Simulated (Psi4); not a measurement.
# C2F4O (trifluoroacetyl fluoride) at B2PLYP/cc-pVDZ (density fitting for correlation), part 2 of 2

Psi4 1.11. Earlier steps stand in the parts before.

## (3) The doublet cation at the same level

The input, c2f4o.json:

```json
{
  "schema_name": "qcschema_input",
  "schema_version": 1,
  "molecule": {
    "schema_name": "qcschema_molecule",
    "schema_version": 2,
    "symbols": ["O", "C", "F", "C", "F", "F", "F"],
    "geometry": [2.00533957, -2.63837892, 1.32496258, 0.16814783, -1.50820932, 0.82231432, -2.14831625, -2.26957997, 1.39813277, 0.03429853, 1.04284536, -0.57908767, -1.31880207, 0.79041575, -2.68103004, -1.06642914, 2.76198591, 0.8859603, 2.32578043, 1.8209212, -1.17127115],
    "molecular_charge": 1,
    "molecular_multiplicity": 2,
    "fix_symmetry": "c1"
  },
  "driver": "energy",
  "model": {
    "method": "b2plyp",
    "basis": "cc-pVDZ"
  },
  "keywords": {
    "reference": "uks",
    "puream": true,
    "e_convergence": 1e-09,
    "d_convergence": 1e-08,
    "scf_type": "pk",
    "dft_radial_points": 99,
    "dft_spherical_points": 590,
    "num_frozen_docc": 7,
    "maxiter": 100
  }
}
```

Command:

```
$ psi4 --qcschema c2f4o.json -n 1 --memory 2200MB
```

stdout:

```text
Psi4 1.11 release

   => Loading Basis Set <=

    Name: CC-PVDZ
    Role: ORBITAL
    Keyword: BASIS

         ---------------------------------------------------------
                                   SCF
                              UKS Reference
                        1 Threads,   2098 MiB Core
         ---------------------------------------------------------

  ==> Geometry <==

    Molecular point group: c1
    Full point group: C1

    Geometry (in Bohr), charge = 1, multiplicity = 2:

       Center              X                  Y                   Z               Mass
    ------------   -----------------  -----------------  -----------------  -----------------
         O            2.069479160139    -2.734777640816     1.373950760981    15.994914619570
         C            0.232287420139    -1.604608040816     0.871302500981    12.000000000000
         F           -2.084176659861    -2.365978690816     1.447120950981    18.998403162730
         C            0.098438120139     0.946446639184    -0.530099489019    12.000000000000
         F           -1.254662479861     0.694017029184    -2.632041859019    18.998403162730
         F           -1.002289549861     2.665587189184     0.934948480981    18.998403162730
         F            2.389920020139     1.724522479184    -1.122282969019    18.998403162730

  Running in c1 symmetry.

  Rotational constants: A =      0.12890  B =      0.08320  C =      0.06890 [cm^-1]
  Rotational constants: A =   3864.23092  B =   2494.36362  C =   2065.43615 [MHz]
  Nuclear repulsion =  336.982269640956758

  Charge       = 1
  Multiplicity = 2
  Electrons    = 55
  Nalpha       = 28
  Nbeta        = 27

  ==> Algorithm <==

  SCF Algorithm Type is PK.
  DIIS enabled.
  MOM disabled.
  Fractional occupation disabled.
  Guess Type is SAD.
  Energy threshold   = 1.00e-09
  Density threshold  = 1.00e-08
  Integral threshold = 1.00e-12

  ==> Primary Basis <==

  Basis Set: CC-PVDZ
    Blend: CC-PVDZ
    Number of shells: 42
    Number of basis functions: 98
    Number of Cartesian functions: 105
    Spherical Harmonics?: true
    Max angular momentum: 2

  ==> DFT Potential <==

   => LibXC <=

    Version 7.1.2

   => Composite Functional: B2PLYP <=

    B2PLYP Double Hybrid Exchange-Correlation Functional

    Deriv               =              1
    GGA                 =           TRUE
    Meta                =          FALSE

    Exchange Hybrid     =           TRUE
    MP2 Hybrid          =           TRUE

   => Exchange Functionals <=

    0.4700     XC_GGA_X_B88

   => Exact (HF) Exchange <=

    0.5300               HF

   => Correlation Functionals <=

    0.7300     XC_GGA_C_LYP

   => MP2 Correlation <=

    0.2700       MP2

   => LibXC Density Thresholds  <==

    XC_GGA_C_LYP:  1.00E-14
    XC_GGA_X_B88:  1.00E-15

   => Molecular Quadrature <=

    Radial Scheme          =       TREUTLER
    Pruning Scheme         =           NONE
    Nuclear Scheme         =       TREUTLER

    Blocking Scheme        =         OCTREE
    BS radius alpha        =              1
    Pruning alpha          =              1
    Radial Points          =             99
    Spherical Points       =            590
    Total Points           =         385805
    Total Blocks           =           2815
    Max Points             =            256
    Max Functions          =             98
    Weights Tolerance      =       1.00E-15

  ==> Integral Setup <==

  Using in-core PK algorithm.
   Calculation information:
      Number of atoms:                   7
      Number of AO shells:              42
      Number of primitives:            154
      Number of atomic orbitals:       105
      Number of basis functions:        98

      Integral cutoff                 1.00e-12
      Number of threads:                 1

  Performing in-core PK
  Using 23537052 doubles for integral storage.
  We computed 365408 shell quartets total.
  Whereas there are 408156 unique shell quartets.

  ==> DiskJK: Disk-Based J/K Matrices <==

    J tasked:                  Yes
    K tasked:                  Yes
    wK tasked:                  No
    Memory [MiB]:              717
    Schwarz Cutoff:          1E-12

  Cached 100.0% of DFT collocation blocks in 0.836 [GiB].

  Minimum eigenvalue in the overlap matrix is 3.9823279419E-03.
  Reciprocal condition number of the overlap matrix is 9.8925964797E-04.
    Using symmetric orthogonalization.

  ==> Pre-Iterations <==

  SCF Guess: Superposition of Atomic Densities via on-the-fly atomic UHF (no occupation information).

   -------------------------
    Irrep   Nso     Nmo
   -------------------------
     A         98      98
   -------------------------
    Total      98      98
   -------------------------

  ==> Iterations <==

                        Total Energy        Delta E     RMS |[F,P]|

   @UKS iter SAD:  -549.56198222048647   -5.49562e+02   0.00000e+00
   @UKS iter   1:  -549.36224362859684    1.99739e-01   7.02377e-03 DIIS/ADIIS
   @UKS iter   2:  -549.16716377566888    1.95080e-01   1.07194e-02 DIIS/ADIIS
   @UKS iter   3:  -549.55792344973395   -3.90760e-01   1.16220e-03 DIIS/ADIIS
   @UKS iter   4:  -549.56532994288943   -7.40649e-03   1.03633e-03 DIIS/ADIIS
   @UKS iter   5:  -549.57158274074141   -6.25280e-03   3.90336e-04 DIIS/ADIIS
   @UKS iter   6:  -549.57485802481722   -3.27528e-03   2.25491e-04 DIIS/ADIIS
   @UKS iter   7:  -549.57634127304300   -1.48325e-03   1.00558e-04 DIIS/ADIIS
   @UKS iter   8:  -549.57655619770264   -2.14925e-04   5.28967e-05 DIIS
   @UKS iter   9:  -549.57660733077853   -5.11331e-05   3.58598e-05 DIIS
   @UKS iter  10:  -549.57662704203358   -1.97113e-05   1.29555e-05 DIIS
   @UKS iter  11:  -549.57662937225780   -2.33022e-06   6.29488e-06 DIIS
   @UKS iter  12:  -549.57663004760286   -6.75345e-07   1.99050e-06 DIIS
   @UKS iter  13:  -549.57663012208570   -7.44828e-08   1.23491e-06 DIIS
   @UKS iter  14:  -549.57663013161937   -9.53366e-09   7.40514e-07 DIIS
   @UKS iter  15:  -549.57663013638251   -4.76314e-09   2.57150e-07 DIIS
   @UKS iter  16:  -549.57663013690637   -5.23869e-10   8.20727e-08 DIIS
   @UKS iter  17:  -549.57663013698709   -8.07177e-11   3.23998e-08 DIIS
   @UKS iter  18:  -549.57663013700449   -1.73941e-11   1.87044e-08 DIIS
   @UKS iter  19:  -549.57663013701176   -7.27596e-12   1.19570e-08 DIIS
   @UKS iter  20:  -549.57663013701233   -5.68434e-13   5.61842e-09 DIIS
  Energy and wave function converged.

  ==> Post-Iterations <==

   Electrons on quadrature grid:
      Nalpha   =   27.9999998855 ; deviation = -1.145e-07
      Nbeta    =   26.9999999138 ; deviation = -8.617e-08
      Ntotal   =   54.9999997993 ; deviation = -2.007e-07

   @Spin Contamination Metric:   1.284101676E-02
   @S^2 Expected:                7.500000000E-01
   @S^2 Observed:                7.628410168E-01
   @S   Expected:                5.000000000E-01
   @S   Observed:                5.000000000E-01

    Orbital Energies [Eh]
    ---------------------

    Alpha Occupied:

       1A    -25.762151     2A    -25.670644     3A    -25.670636
       4A    -25.663415     5A    -20.262303     6A    -11.189666
       7A    -11.189317     8A     -1.791726     9A     -1.756855
      10A     -1.702329    11A     -1.662799    12A     -1.661375
      13A     -1.189825    14A     -1.068067    15A     -1.025446
      16A     -1.008097    17A     -0.971930    18A     -0.945536
      19A     -0.935316    20A     -0.904339    21A     -0.868443
      22A     -0.855109    23A     -0.817471    24A     -0.817345
      25A     -0.778813    26A     -0.777279    27A     -0.755556
      28A     -0.755451

    Alpha Virtual:

      29A     -0.320071    30A     -0.101839    31A     -0.066434
      32A      0.024591    33A      0.040083    34A      0.057707
      35A      0.132931    36A      0.218420    37A      0.226958
      38A      0.268392    39A      0.337086    40A      0.341806
      41A      0.372792    42A      0.399419    43A      0.587744
      44A      0.681547    45A      0.730571    46A      0.734438
      47A      0.748138    48A      0.847722    49A      0.866797
      50A      0.919718    51A      0.953291    52A      1.006100
      53A      1.088184    54A      1.095488    55A      1.101814
      56A      1.110952    57A      1.153854    58A      1.208289
      59A      1.215881    60A      1.236228    61A      1.241384
      62A      1.347324    63A      1.385211    64A      1.448342
      65A      1.515969    66A      1.632618    67A      1.637764
      68A      1.683698    69A      1.910359    70A      2.186329
      71A      2.189835    72A      2.279663    73A      2.310580
      74A      2.364278    75A      2.576423    76A      2.766268
      77A      2.904371    78A      3.181629    79A      3.393857
      80A      3.403061    81A      3.413334    82A      3.439830
      83A      3.442479    84A      3.447898    85A      3.448373
      86A      3.455426    87A      3.482387    88A      3.557169
      89A      3.574883    90A      3.620199    91A      3.754008
      92A      3.779959    93A      3.922130    94A      3.946781
      95A      3.965617    96A      4.038151    97A      4.044903
      98A      4.055301

    Beta Occupied:

       1A    -25.758179     2A    -25.669043     3A    -25.669039
       4A    -25.663415     5A    -20.232171     6A    -11.193089
       7A    -11.187226     8A     -1.776406     9A     -1.752200
      10A     -1.661945    11A     -1.658584    12A     -1.630290
      13A     -1.166612    14A     -1.038763    15A     -0.993526
      16A     -0.976843    17A     -0.964439    18A     -0.938550
      19A     -0.928354    20A     -0.868417    21A     -0.833916
      22A     -0.815356    23A     -0.809879    24A     -0.778360
      25A     -0.774989    26A     -0.764598    27A     -0.754590

    Beta Virtual:

      28A     -0.490194    29A     -0.314961    30A     -0.081368
      31A     -0.051703    32A      0.027583    33A      0.059114
      34A      0.062168    35A      0.137886    36A      0.223077
      37A      0.224128    38A      0.270464    39A      0.337717
      40A      0.348436    41A      0.381535    42A      0.410438
      43A      0.597199    44A      0.689723    45A      0.746947
      46A      0.750443    47A      0.785940    48A      0.860877
      49A      0.865430    50A      0.926119    51A      0.953002
      52A      1.008612    53A      1.091483    54A      1.097256
      55A      1.108928    56A      1.113486    57A      1.163035
      58A      1.213321    59A      1.216503    60A      1.238999
      61A      1.243847    62A      1.349251    63A      1.392194
      64A      1.465233    65A      1.526445    66A      1.640617
      67A      1.646699    68A      1.694466    69A      1.927857
      70A      2.191292    71A      2.201713    72A      2.285419
      73A      2.394807    74A      2.438220    75A      2.579790
      76A      2.779803    77A      2.959227    78A      3.212985
      79A      3.395094    80A      3.404650    81A      3.414910
      82A      3.442225    83A      3.444108    84A      3.449092
      85A      3.450006    86A      3.457439    87A      3.485127
      88A      3.561635    89A      3.579467    90A      3.628576
      91A      3.762392    92A      3.783211    93A      3.933055
      94A      3.949009    95A      3.968192    96A      4.040379
      97A      4.046674    98A      4.059799

    Final Occupation by Irrep:
              A
    DOCC [    27 ]
    SOCC [     1 ]
    NA   [    28 ]
    NB   [    27 ]

  @UKS Final Energy:  -549.57663013701233

   => Energetics <=

    Nuclear Repulsion Energy =            336.9822696409567584
    One-Electron Energy =               -1416.4533150242032207
    Two-Electron Energy =                 559.0309198822535564
    DFT Exchange-Correlation Energy =     -29.1365046360193212
    Empirical Dispersion Energy =           0.0000000000000000
    VV10 Nonlocal Energy =                  0.0000000000000000
    Total Energy =                       -549.5766301370123301

  UHF NO Occupations:
  HONO-2 :   26  A 1.9978235
  HONO-1 :   27  A 1.9970156
  HONO-0 :   28  A 1.0000000
  LUNO+0 :   29  A 0.0029844
  LUNO+1 :   30  A 0.0021765
  LUNO+2 :   31  A 0.0007012
  LUNO+3 :   32  A 0.0003619

Computation Completed

Properties will be evaluated at   0.000000,   0.000000,   0.000000 [a0]

Properties computed using the SCF density matrix

 Multipole Moments:

 ------------------------------------------------------------------------------------
     Multipole            Electronic (a.u.)      Nuclear  (a.u.)        Total (a.u.)
 ------------------------------------------------------------------------------------

 L = 1.  Multiply by 2.5417464519 to convert [e a0] to [Debye]
 Dipole X            :         -0.5356308            0.9793085            0.4436777
 Dipole Y            :         -0.0278820           -1.3638575           -1.3917395
 Dipole Z            :          0.0508618            0.6885256            0.7393874
 Magnitude           :                                                    1.6372179

 ------------------------------------------------------------------------------------

	total time  =         64 seconds =       1.07 minutes

   => Loading Basis Set <=

    Name: (CC-PVDZ AUX)
    Role: RIFIT
    Keyword: DF_BASIS_MP2

	 --------------------------------------------------------
	                          DF-MP2
	      2nd-Order Density-Fitted Moller-Plesset Theory
	              UMP2 Wavefunction,   1 Threads

	 --------------------------------------------------------

	 --------------------------------------------------------
	                 NBF =    98, NAUX =   392
	 --------------------------------------------------------
	   CLASS    FOCC     OCC    AOCC    AVIR     VIR    FVIR
	   ALPHA       7      28      21      70      70       0
	    BETA       7      27      20      71      71       0
	 --------------------------------------------------------

	-----------------------------------------------------------
	 ==================> DF-MP2 Energies <====================
	-----------------------------------------------------------
	 Reference Energy          =    -549.5766301370123301 [Eh]
	 Singles Energy            =      -0.0000000000000000 [Eh]
	 Same-Spin Energy          =      -0.3895722162892809 [Eh]
	 Opposite-Spin Energy      =      -0.9986825805599426 [Eh]
	 Correlation Energy        =      -1.3882547968492236 [Eh]
	 Total Energy              =    -550.9648849338615264 [Eh]
	-----------------------------------------------------------
	 ================> DF-SCS-MP2 Energies <==================
	-----------------------------------------------------------
	 SCS Same-Spin Scale       =       0.3333333333333333 [-]
	 SCS Opposite-Spin Scale   =       1.2000000000000000 [-]
	 SCS Same-Spin Energy      =      -0.1298574054297603 [Eh]
	 SCS Opposite-Spin Energy  =      -1.1984190966719310 [Eh]
	 SCS Correlation Energy    =      -1.3282765021016913 [Eh]
	 SCS Total Energy          =    -550.9049066391140741 [Eh]
	-----------------------------------------------------------

    B2PLYP Energy Summary
    ---------------------
    DFT Reference Energy                  =  -549.5766301370123301
    Scaled MP2 Correlation                =    -0.3748287951492904
    @Final double-hybrid DFT total energy =  -549.9514589321615858

	total time  =          1 seconds =       0.02 minutes

    Psi4 run time: 0:01:04.83
```

The result, in JSON:

```text
{
 "driver": "energy",
 "model": {
  "method": "b2plyp",
  "basis": "cc-pVDZ"
 },
 "success": true,
 "return_result": -549.9514589321616,
 "properties": {
  "calcinfo_nbasis": 98,
  "calcinfo_nmo": 98,
  "calcinfo_nalpha": 28,
  "calcinfo_nbeta": 27,
  "calcinfo_natom": 7,
  "nuclear_repulsion_energy": 336.98226964095676,
  "return_energy": -549.9514589321616,
  "scf_one_electron_energy": -1416.4533150242032,
  "scf_two_electron_energy": 559.0309198822536,
  "scf_xc_energy": -29.13650463601932,
  "scf_dipole_moment": [0.44367774486954037, -1.3917395037682514, 0.7393874118333099],
  "scf_total_energy": -549.5766301370123,
  "scf_iterations": 20
 }
}
```

Run time: 68 s. Hardware: 1 thread of AMD EPYC 7R43 (Zen 3), shared host; peak memory 1.3 GiB.

## (4) Results

This closing draws on all 2 parts.

Level: B2PLYP/cc-pVDZ (density fitting for correlation), 7 core orbitals frozen.

| quantity | value |
| --- | --- |
| singlet C2F4O: total energy | -550.41506 Eh |
| singlet C2F4O: HOMO energy (SCF part's orbitals) | -11.54 eV |
| singlet C2F4O: LUMO energy (SCF part's orbitals) | 0.18 eV |
| singlet C2F4O: HOMO–LUMO gap (SCF part's orbitals) | 11.72 eV |
| doublet cation: total energy | -549.95146 Eh |
| doublet cation: HOMO energy (SCF part's orbitals) (highest over α and β) | -20.53 eV |
| doublet cation: LUMO energy (SCF part's orbitals) (lowest over α and β) | -13.34 eV |
| doublet cation: ⟨S²⟩ | 0.763 |
| vertical ionisation energy (to the doublet cation) | 12.615 eV |

What this shows: The vertical ionisation energy comes to 12.62 eV (1217 kJ/mol). The negative HOMO energy of the first species, 11.54 eV, lies 1.08 eV below that difference.
